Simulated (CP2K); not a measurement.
# Sn2H6: AM1, part 2 of 2

CP2K 2026.2. The steps go on from the part before.

## 3. The distorted shape at the same level

The input, run.py:

```python
import numpy as np
from ase import Atoms
from ase.calculators.cp2k import CP2K

atoms = Atoms(['Sn', 'H', 'H', 'H', 'Sn', 'H', 'H', 'H'],
              positions=[(-0.811903, 0.851144, -0.555023),
                         (-2.293693, 1.027854, 0.180337),
                         (-0.223083, 2.391784, -0.772883),
                         (-1.124903, 0.261004, -2.078643),
                         (0.880017, -0.729586, 0.856907),
                         (2.349317, -0.934996, 0.104057),
                         (0.276027, -2.259486, 1.106167),
                         (1.186840, -0.181460, 2.216070)])
atoms.set_cell([12.6, 12.7, 12.3])
atoms.center()
cp2k_input = """
&FORCE_EVAL
   METHOD QS
   &DFT
      CHARGE 0
      MULTIPLICITY 1
      ! Quickstep
      &QS
         METHOD AM1
         EPS_DEFAULT 1.0E-10
         &SE
            &COULOMB
               CUTOFF [angstrom] 50
               RC_RANGE [angstrom] 0
            &END COULOMB
            &EXCHANGE
               CUTOFF [angstrom] 50
               RC_RANGE [angstrom] 0
            &END EXCHANGE
         &END SE
      &END QS
      &POISSON
         PERIODIC NONE
         POISSON_SOLVER ANALYTIC
      &END POISSON
      &SCF
         SCF_GUESS ATOMIC
         EPS_SCF 1.0E-06
         MAX_SCF 150
         &DIAGONALIZATION
            ALGORITHM STANDARD
         &END DIAGONALIZATION
         &MIXING
            METHOD DIRECT_P_MIXING
            ALPHA 0.4
         &END MIXING
      &END SCF
      ! extra output
      &PRINT
         &MOMENTS
            PERIODIC F
            REFERENCE COM
            MAX_MOMENT 1
         &END MOMENTS
         &MO ON
            ENERGIES T
            OCCUPATION_NUMBERS T
            NDIGITS 6
            &EACH
               QS_SCF 0
            &END EACH
            ADD_LAST NUMERIC
         &END MO
         &HIRSHFELD OFF
         &END HIRSHFELD
      &END PRINT
   &END DFT
   &SUBSYS
   &END SUBSYS
&END FORCE_EVAL
"""
calculator = CP2K(command="cp2k.psmp -s", label="qs", inp=cp2k_input, basis_set=None, basis_set_file=None, potential_file=None, pseudo_potential=None, xc=None, cutoff=None, max_scf=None, charge=None, uks=False,
            force_eval_method=None, print_level="LOW", poisson_solver=None, stress_tensor=False)
atoms.calc = calculator
print("E / eV:", round(atoms.get_potential_energy(), 6))
forces = atoms.get_forces()
print(np.array2string(forces, precision=5, suppress_small=True))
print("largest force / (eV/A): %.4f" % np.linalg.norm(forces, axis=1).max())
```

On the command line:

```
$ OMP_NUM_THREADS=1 python run.py
```

Standard output:

```text
E / eV: -246.185007
[[-0.15606  0.12898 -0.15273]
 [ 0.43629 -0.10456 -0.13042]
 [-0.08325 -0.44706  0.10837]
 [ 0.13766  0.09386  0.43253]
 [-0.27757 -0.97412 -1.86391]
 [-0.44154  0.09505  0.08992]
 [ 0.07494  0.42437 -0.15981]
 [ 0.30952  0.78348  1.67606]]
largest force / (eV/A): 2.1214
```

qs.out:

```text
CP2K| version string:                                       CP2K version 2026.2
 CP2K| Input file name                                                    qs.inp

 GLOBAL| Basis set file name                                           BASIS_SET
 GLOBAL| Potential file name                                           POTENTIAL
 GLOBAL| Coordinate file name                                      __STD_INPUT__
 GLOBAL| Method name                                                        CP2K
 GLOBAL| Project name                                                         qs
 GLOBAL| Run type                                                   ENERGY_FORCE
 GLOBAL| FFT library                                                       FFTW3
 GLOBAL| Diagonalization library                                       ScaLAPACK
 GLOBAL| Global print level                                                  LOW
 GLOBAL| Total number of message passing processes                             1
 GLOBAL| Number of threads for this process                                    1
 GLOBAL| CPU model name                                                  UNKNOWN

 GENERATE|  Preliminary Number of Bonds generated:                             0
 GENERATE|  Achieved consistency in connectivity generation.

 *** WARNING in qs_kind_types.F:2264 :: Information provided in the input ***
 *** file regarding BASIS for KIND <Sn> will be ignored!                  ***

 *** WARNING in qs_kind_types.F:2264 :: Information provided in the input ***
 *** file regarding BASIS for KIND <H> will be ignored!                   ***

                                   2008 - 2015

 SEMIEMPIRICAL|                             Coulomb Integral cutoff/taper values
 SEMIEMPIRICAL| Cutoff [a.u.]                                             94.486
 SEMIEMPIRICAL| Taper  [a.u.]                                             94.486
 SEMIEMPIRICAL| Range  [a.u.]                                              0.000

 SEMIEMPIRICAL|                            Exchange Integral cutoff/taper values
 SEMIEMPIRICAL| Cutoff [a.u.]                                             94.486
 SEMIEMPIRICAL| Taper  [a.u.]                                             94.486
 SEMIEMPIRICAL| Range  [a.u.]                                              0.000

 TOTAL NUMBERS AND MAXIMUM NUMBERS

  Total number of            - Atomic kinds:                                   2
                             - Atoms:                                          8
                             - Shell sets:                                    10
                             - Shells:                                        10
                             - Primitive Cartesian functions:                 60
                             - Cartesian basis functions:                     14
                             - Spherical basis functions:                     14

  Maximum angular momentum of the orbital basis functions:                     1

 SCF PARAMETERS         Density guess:                                    ATOMIC
                        --------------------------------------------------------
                        max_scf:                                             150
                        max_scf_history:                                       0
                        max_diis:                                              4
                        --------------------------------------------------------
                        eps_scf:                                        1.00E-06
                        eps_scf_history:                                0.00E+00
                        eps_diis:                                       1.00E-01
                        eps_eigval:                                     1.00E-05
                        --------------------------------------------------------
                        level_shift [a.u.]:                             0.000000
                        --------------------------------------------------------
                        Mixing method:                           DIRECT_P_MIXING
                        --------------------------------------------------------
                        No outer SCF

 Extrapolation method: initial_guess

 Number of electrons:                                                         14
 Number of occupied orbitals:                                                  7
 Number of molecular orbitals:                                                 7

 Number of orbital functions:                                                 14
 Number of independent orbital functions:                                     14

 SCF WAVEFUNCTION OPTIMIZATION

  Step     Update method      Time    Convergence         Total energy    Change
  ------------------------------------------------------------------------------
     1 P_Mix/Diag. 0.40E+00    0.0     0.78221487        -6.5444552340 -6.54E+00
     2 P_Mix/Diag. 0.40E+00    0.0     0.46921193        -7.2905126977 -7.46E-01
     3 P_Mix/Diag. 0.40E+00    0.0     0.28135191        -7.9008141242 -6.10E-01
     4 P_Mix/Diag. 0.40E+00    0.0     0.16868359        -8.3258507626 -4.25E-01
     5 P_Mix/Diag. 0.40E+00    0.0     0.10112566        -8.6021754817 -2.76E-01
     6 P_Mix/Diag. 0.40E+00    0.0     0.06062298        -8.7756947644 -1.74E-01
     7 DIIS/Diag.  0.82E-03    0.0     0.03652516        -8.8826171124 -1.07E-01
     8 DIIS/Diag.  0.35E-03    0.0     0.00166736        -9.0471313455 -1.65E-01
     9 DIIS/Diag.  0.34E-03    0.0     0.00461555        -9.0471301732  1.17E-06
    10 DIIS/Diag.  0.54E-03    0.0     0.00340050        -9.0471249416  5.23E-06
    11 DIIS/Diag.  0.83E-04    0.0     0.00049915        -9.0471326293 -7.69E-06
    12 DIIS/Diag.  0.20E-05    0.0     0.00000740        -9.0471329150 -2.86E-07
    13 DIIS/Diag.  0.12E-05    0.0     0.00000426        -9.0471329151 -9.49E-11
    14 DIIS/Diag.  0.55E-06    0.0     0.00000312        -9.0471329151 -1.41E-11
    15 DIIS/Diag.  0.47E-07    0.0     0.00000011        -9.0471329151 -2.89E-12

  *** SCF run converged in    15 steps ***

  Core-core repulsion energy [eV]:                            399.20047444524795
  Core Hamiltonian energy [eV]:                              -331.28527650640564
  Two-electron integral energy [eV]:                         -628.20040898842774
  Electronic energy [eV]:                                    -645.38548100061951

  Total energy [eV]:                                         -246.18500655537159

  Atomic reference energy [eV]:                               249.57398443648415
  Heat of formation [kcal/mol]:                                78.15169272058863

 MO| EIGENVALUES AND OCCUPATION NUMBERS
 MO|
 MO|  Index      Eigenvalue [a.u.]        Eigenvalue [eV]             Occupation
 MO|      1              -0.577795             -15.722594               2.000000
 MO|      2              -0.559053             -15.212614               2.000000
 MO|      3              -0.459193             -12.495266               2.000000
 MO|      4              -0.453096             -12.329377               2.000000
 MO|      5              -0.423231             -11.516695               2.000000
 MO|      6              -0.418745             -11.394622               2.000000
 MO|      7              -0.384864             -10.472677               2.000000
 MO| Sum:                                                              14.000000
 MO| E(Fermi):           -0.384864 a.u.        -10.472677 eV

 SE_DIPOLE| Dipole type                                             non-periodic
 SE_DIPOLE| Moment [a.u.]          -0.00788845       0.00215741      -0.01374653
 SE_DIPOLE| Moment [Debye]         -0.02005045       0.00548358      -0.03494018
 SE_DIPOLE| Derivative [a.u.]       0.00000000       0.00000000       0.00000000

 ENERGY| Total FORCE_EVAL ( QS ) energy [hartree]             -9.047132915147833

 -------------------------------------------------------------------------------
 -                                                                             -
 -                                T I M I N G                                  -
 -                                                                             -
 -------------------------------------------------------------------------------
 SUBROUTINE                       CALLS  ASD         SELF TIME        TOTAL TIME
                                MAXIMUM       AVERAGE  MAXIMUM  AVERAGE  MAXIMUM
 CP2K                                 1  1.0    0.078    0.078    0.119    0.119
 qs_forces                            1  2.0    0.000    0.000    0.026    0.026
 qs_energies                          1  3.0    0.000    0.000    0.025    0.025
 scf_env_do_scf                       1  4.0    0.000    0.000    0.023    0.023
 scf_env_do_scf_inner_loop           15  5.0    0.001    0.001    0.023    0.023
 qs_scf_new_mos                      15  6.0    0.000    0.000    0.015    0.015
 calculate_dm_sparse                 15  7.0    0.000    0.000    0.009    0.009
 read_input                           1  2.0    0.005    0.005    0.009    0.009
 cp_dbcsr_plus_fm_fm_t               15  8.0    0.000    0.000    0.008    0.008
 dbcsr_multiply_generic              15  9.0    0.001    0.001    0.007    0.007
 rebuild_ks_matrix                   16  6.8    0.000    0.000    0.006    0.006
 build_se_fock_matrix                16  7.8    0.000    0.000    0.006    0.006
 qs_ks_update_qs_env                 15  6.0    0.000    0.000    0.006    0.006
 build_fock_matrix_coulomb           16  8.8    0.001    0.001    0.004    0.004
 qs_init_subsys                       1  2.0    0.001    0.001    0.004    0.004
 -------------------------------------------------------------------------------

 -------------------------------------------------------------------------------
```

Wall time 1.4 s (1 thread of Arm Neoverse N1, shared host); peak memory 0.13 GiB.

## 4. Results

What follows sums up all 2 parts.

Level: AM1.

| quantity | value |
| --- | --- |
| first shape: total energy | -9.05106 Eh |
| first shape: dipole moment | 0.00 D |
| first shape: HOMO energy | -10.47 eV |
| first shape: heat of formation | 75.7 kcal/mol |
| distorted shape: total energy | -9.04713 Eh |
| distorted shape: dipole moment | 0.04 D |
| distorted shape: HOMO energy | -10.47 eV |
| distorted shape: heat of formation | 78.2 kcal/mol |
| energy change with the Sn5–H8 bond shortened from 1.664 to 1.497 Å | 0.107 eV |

In words: With the Sn5–H8 bond shortened from 1.664 to 1.497 Å the energy rises by 0.11 eV (2.5 kcal/mol). The first shape isn't relaxed at this level, so the change isn't measured from a minimum.
